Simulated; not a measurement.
# ThIr2 (MgCu2 type): the equilibrium volume

At what volume is ThIr2 (MgCu2 type) free of pressure?

Computed with an electronic-structure code (DFT PBE, scalar-relativistic, plane waves, PAW, unless a step's input says otherwise).

### Step 1. The structure to begin with

It takes space group Fd-3m (No. 227, cubic). The conventional cell has a = 7.858 Å, b = 7.858 Å, c = 7.858 Å, α = 90.00°, β = 90.00°, γ = 90.00°. Th (site symmetry -43m) has 12 Ir at 3.26 Å and 4 Th at 3.40 Å as nearest neighbours. Around Ir (site symmetry -3m) lie 6 Ir at 2.78 Å.

As a file:

```cif
data_structure
_symmetry_space_group_name_H-M 'P 1'
_symmetry_Int_Tables_number 1
_cell_length_a 5.5567
_cell_length_b 5.5567
_cell_length_c 5.5567
_cell_angle_alpha 60.000
_cell_angle_beta 60.000
_cell_angle_gamma 60.000
_cell_volume 121.32
loop_
_atom_site_label
_atom_site_type_symbol
_atom_site_fract_x
_atom_site_fract_y
_atom_site_fract_z
_atom_site_occupancy
Th1 Th 0.75000 0.75000 0.75000 1
Th2 Th 0.50000 0.50000 0.50000 1
Ir1 Ir 0.12500 0.12500 0.12500 1
Ir2 Ir 0.62500 0.12500 0.12500 1
Ir3 Ir 0.12500 0.62500 0.12500 1
Ir4 Ir 0.12500 0.12500 0.62500 1
```

### Step 2. At the starting volume

input.yaml

```yaml
crystal:
  lattice:
    - [0.0, 3.9291906947, 3.9291906947]
    - [3.9291906947, 0.0, 3.9291906947]
    - [3.9291906947, 3.9291906947, 0.0]
  atoms:
    - { symbol: Th, position: [0.75, 0.75, 0.75] }
    - { symbol: Th, position: [0.5, 0.5, 0.5] }
    - { symbol: Ir, position: [0.125, 0.125, 0.125] }
    - { symbol: Ir, position: [0.625, 0.125, 0.125] }
    - { symbol: Ir, position: [0.125, 0.625, 0.125] }
    - { symbol: Ir, position: [0.125, 0.125, 0.625] }
basis:
  ecutwfc: 420
  ecutrho_ratio: 4
kpoints:
  mp_grid: { grid: [6, 6, 6] }
hamiltonian:
  xc: pbe
scf:
  occupations: { method: gaussian, width: 0.05 }
output:
  forces: true
  stress: true
  eigenvalues: true
```

Run with:

```sh
> dft run input.yaml --threads 8 --pin off --max-ram 12288MiB --backend cpu --events-out ev --progress --plain --runs-dir out
```

What it wrote (excerpt; [...] marks lines left out):

```text
Warning: RAYON_NUM_THREADS=8 ignored (pool sized by the plan → 8); use --threads N
[...]
Pseudopotentials: kind: paw
Pseudopotential: Th, paw, valence charge 12, recommended cutoff 420 eV (normal), Th.paw
Pseudopotential: Ir, paw, valence charge 17, recommended cutoff 420 eV (normal), Ir.paw
Functional definition: PBE
[...]
Crystal: 6 atoms, lattice volume = 121.322 Å³
Basis set: ecut = 420 eV, 2421 PW (Γ), exchange–correlation on 80×80×80 points (8 copies of the dense FFT grid, shifted against one another)
Bands: 56, of which v1, the nominal top of the filled ones, is band 46 counted from 1 (45 counted from 0)
Symmetry: 48 space group operations
Space group: Fd-3m (ITA 227), of the structure as read, at distance tolerance 5.0e-5 Å
k-points: 16 of 216
[...]
SCF iter   1: F=—  HF=-74213.171523 eV  |F-HF|=—  |Δ(HF+E_count)|=         —  Δρ=4.02e-3  dr2=1.02e-2  ethr=1.77e-3  ⟨swp⟩=7.2  Hψ=3261  notcnv=0  defer=2
[...]
SCF iter   7: F=-74213.175283 eV  HF=-74213.175283 eV  |F-HF|=1.76e-9  |Δ(HF+E_count)|=   8.14e-8  Δρ=2.56e-6  dr2=6.99e-9  ethr=1.09e-10  ⟨swp⟩=8.8  Hψ=3954  notcnv=0
[...]
SCF converged after 7 iterations
Free energy (F): -74213.175283 eV
[...]
E sigma→0 (E₀):  -74213.169339 eV
Entropy (-TS):   -0.011889 eV (-1.982 meV/atom)
Fermi energy:    19.940509 eV
[...]
--- Forces (eV/Å), atoms counted from 1 ---
  atom   1  Th     0.00000000     0.00000000     0.00000000
  atom   2  Th    -0.00000000     0.00000000     0.00000000
  atom   3  Ir     0.00000000    -0.00000000     0.00000000
  atom   4  Ir     0.00000000     0.00000000    -0.00000000
  atom   5  Ir     0.00000000    -0.00000000    -0.00000000
  atom   6  Ir     0.00000000    -0.00000000    -0.00000000
[...]
--- Stress (GPa, compression-positive) ---
      -10.357619       0.000000       0.000000
        0.000000     -10.357619       0.000000
       -0.000000      -0.000000     -10.357619
  P = ⅓ Tr σ = -10.3576 GPa (-103.576 kbar)
--- Band table (eV; the first three rows and the last of 16) ---
[...]
```

Wall time 2.1 s (8 threads of AMD EPYC 7R43 (Zen 3), shared host); peak memory 0.69 GiB.

In short: volume 20.220 Å³/atom, pressure -10.36 GPa, no gap.

### Step 3. Next volume: 19.209 Å³/atom

input.yaml: that of step 2 with these lines changed.

```diff
@@ -2,5 +2,5 @@
   lattice:
-    - [0.0, 3.9291906947, 3.9291906947]
-    - [3.9291906947, 0.0, 3.9291906947]
-    - [3.9291906947, 3.9291906947, 0.0]
+    - [0.0, 3.8625813743, 3.8625813743]
+    - [3.8625813743, 0.0, 3.8625813743]
+    - [3.8625813743, 3.8625813743, 0.0]
   atoms:
```

Run with:

```sh
> dft run input.yaml --threads 8 --pin off --max-ram 12288MiB --backend cpu --events-out ev --progress --plain --runs-dir out
```

What it wrote (excerpt; [...] marks lines left out):

```text
Warning: RAYON_NUM_THREADS=8 ignored (pool sized by the plan → 8); use --threads N
[...]
Pseudopotentials: kind: paw
Pseudopotential: Th, paw, valence charge 12, recommended cutoff 420 eV (normal), Th.paw
Pseudopotential: Ir, paw, valence charge 17, recommended cutoff 420 eV (normal), Ir.paw
Functional definition: PBE
[...]
Crystal: 6 atoms, lattice volume = 115.256 Å³
Basis set: ecut = 420 eV, 2229 PW (Γ), exchange–correlation on 80×80×80 points (8 copies of the dense FFT grid, shifted against one another)
Bands: 56, of which v1, the nominal top of the filled ones, is band 46 counted from 1 (45 counted from 0)
Symmetry: 48 space group operations
Space group: Fd-3m (ITA 227), of the structure as read, at distance tolerance 4.9e-5 Å
k-points: 16 of 216
[...]
SCF iter   1: F=—  HF=-74213.402343 eV  |F-HF|=—  |Δ(HF+E_count)|=         —  Δρ=4.52e-3  dr2=1.69e-2  ethr=1.77e-3  ⟨swp⟩=6.9  Hψ=3230  notcnv=0  defer=4
[...]
SCF iter   7: F=-74213.405122 eV  HF=-74213.405122 eV  |F-HF|=1.02e-10  |Δ(HF+E_count)|=   1.11e-9  Δρ=1.18e-6  dr2=1.27e-9  ethr=7.74e-11  ⟨swp⟩=2.1  Hψ=2531  notcnv=0
[...]
SCF converged after 7 iterations
Free energy (F): -74213.405122 eV
[...]
E sigma→0 (E₀):  -74213.399095 eV
Entropy (-TS):   -0.012053 eV (-2.009 meV/atom)
Fermi energy:    21.166536 eV
[...]
--- Forces (eV/Å), atoms counted from 1 ---
  atom   1  Th     0.00000000     0.00000000    -0.00000000
  atom   2  Th     0.00000000     0.00000000     0.00000000
  atom   3  Ir     0.00000000    -0.00000000     0.00000000
  atom   4  Ir     0.00000000    -0.00000000    -0.00000000
  atom   5  Ir     0.00000000    -0.00000000     0.00000000
  atom   6  Ir     0.00000000    -0.00000000    -0.00000000
[...]
--- Stress (GPa, compression-positive) ---
       -1.332902      -0.000000       0.000000
        0.000000      -1.332902       0.000000
       -0.000000      -0.000000      -1.332902
  P = ⅓ Tr σ = -1.3329 GPa (-13.329 kbar)
--- Band table (eV; the first three rows and the last of 16) ---
[...]
```

Wall time 0.87 s (8 threads of AMD EPYC 7R43 (Zen 3), shared host); peak memory 0.71 GiB.

This gives: volume 19.209 Å³/atom, pressure -1.33 GPa, a metal on this mesh.

### Step 4. Stepping to 19.082 Å³/atom

input.yaml: that of step 3 with these lines changed.

```diff
@@ -2,5 +2,5 @@
   lattice:
-    - [0.0, 3.8625813743, 3.8625813743]
-    - [3.8625813743, 0.0, 3.8625813743]
-    - [3.8625813743, 3.8625813743, 0.0]
+    - [0.0, 3.8540107401, 3.8540107401]
+    - [3.8540107401, 0.0, 3.8540107401]
+    - [3.8540107401, 3.8540107401, 0.0]
   atoms:
```

Run with:

```sh
> dft run input.yaml --threads 8 --pin off --max-ram 12288MiB --backend cpu --events-out ev --progress --plain --runs-dir out
```

What it wrote (excerpt; [...] marks lines left out):

```text
Warning: RAYON_NUM_THREADS=8 ignored (pool sized by the plan → 8); use --threads N
[...]
Pseudopotentials: kind: paw
Pseudopotential: Th, paw, valence charge 12, recommended cutoff 420 eV (normal), Th.paw
Pseudopotential: Ir, paw, valence charge 17, recommended cutoff 420 eV (normal), Ir.paw
Functional definition: PBE
[...]
Crystal: 6 atoms, lattice volume = 114.490 Å³
Basis set: ecut = 420 eV, 2229 PW (Γ), exchange–correlation on 80×80×80 points (8 copies of the dense FFT grid, shifted against one another)
Bands: 56, of which v1, the nominal top of the filled ones, is band 46 counted from 1 (45 counted from 0)
Symmetry: 48 space group operations
Space group: Fd-3m (ITA 227), of the structure as read, at distance tolerance 4.9e-5 Å
k-points: 16 of 216
[...]
SCF iter   1: F=—  HF=-74213.405609 eV  |F-HF|=—  |Δ(HF+E_count)|=         —  Δρ=4.68e-3  dr2=1.98e-2  ethr=1.77e-3  ⟨swp⟩=7.0  Hψ=3234  notcnv=0  defer=5
[...]
SCF iter   8: F=-74213.408320 eV  HF=-74213.408320 eV  |F-HF|=1.46e-10  |Δ(HF+E_count)|=   3.31e-8  Δρ=6.65e-7  dr2=4.52e-10  ethr=1.09e-10  ⟨swp⟩=9.7  Hψ=3408  notcnv=0
[...]
SCF converged after 8 iterations
Free energy (F): -74213.408320 eV
[...]
E sigma→0 (E₀):  -74213.402215 eV
Entropy (-TS):   -0.012209 eV (-2.035 meV/atom)
Fermi energy:    21.330317 eV
[...]
--- Forces (eV/Å), atoms counted from 1 ---
  atom   1  Th     0.00000000    -0.00000000     0.00000000
  atom   2  Th    -0.00000000     0.00000000     0.00000000
  atom   3  Ir     0.00000000    -0.00000000     0.00000000
  atom   4  Ir     0.00000000    -0.00000000    -0.00000000
  atom   5  Ir     0.00000000    -0.00000000     0.00000000
  atom   6  Ir     0.00000000    -0.00000000     0.00000000
[...]
--- Stress (GPa, compression-positive) ---
        0.008795      -0.000000      -0.000000
       -0.000000       0.008795      -0.000000
       -0.000000       0.000000       0.008795
  P = ⅓ Tr σ = 0.0088 GPa (0.088 kbar)
--- Band table (eV; the first three rows and the last of 16) ---
[...]
```

Wall time 0.83 s (8 threads of AMD EPYC 7R43 (Zen 3), shared host); peak memory 0.72 GiB.

In short: volume 19.082 Å³/atom, pressure 0.01 GPa, metallic.

### Step 5. The way to zero pressure

```csv
step,level,mesh,relaxed,volume (Å³/atom),pressure (GPa)
2,PBE,6×6×6,nothing,20.220,-10.36
3,PBE,6×6×6,nothing,19.209,-1.33
4,PBE,6×6×6,nothing,19.082,0.01
```

The cell before and after:

| cell as typed | before | after | change |
| --- | --- | --- | --- |
| a (Å) | 5.557 | 5.450 | -1.9 % |
| b (Å) | 5.557 | 5.450 | -1.9 % |
| c (Å) | 5.557 | 5.450 | -1.9 % |
| volume (Å³/atom) | 20.220 | 19.082 | -5.6 % |
| shortest distance (Å) | 2.778 | 2.725 | -1.9 % |
| space group | Fd-3m | Fd-3m | same |

### Step 6. Results

```
         quantity                                                                      value
           volume                                                             19.082 Å³/atom
         pressure                                                                   0.01 GPa
conventional cell  a = 7.708 Å, b = 7.708 Å, c = 7.708 Å, α = 90.00°, β = 90.00°, γ = 90.00°
  gap on the mesh                                                               none (metal)
```

**Reading.** From the first run shown, the volume went from 20.22 to 19.08 Å³/atom (-5.6 %) in 3 runs, where the pressure is zero within 0.01 GPa. For elements this heavy, spin–orbit coupling would shift levels and gaps; it isn't included here.
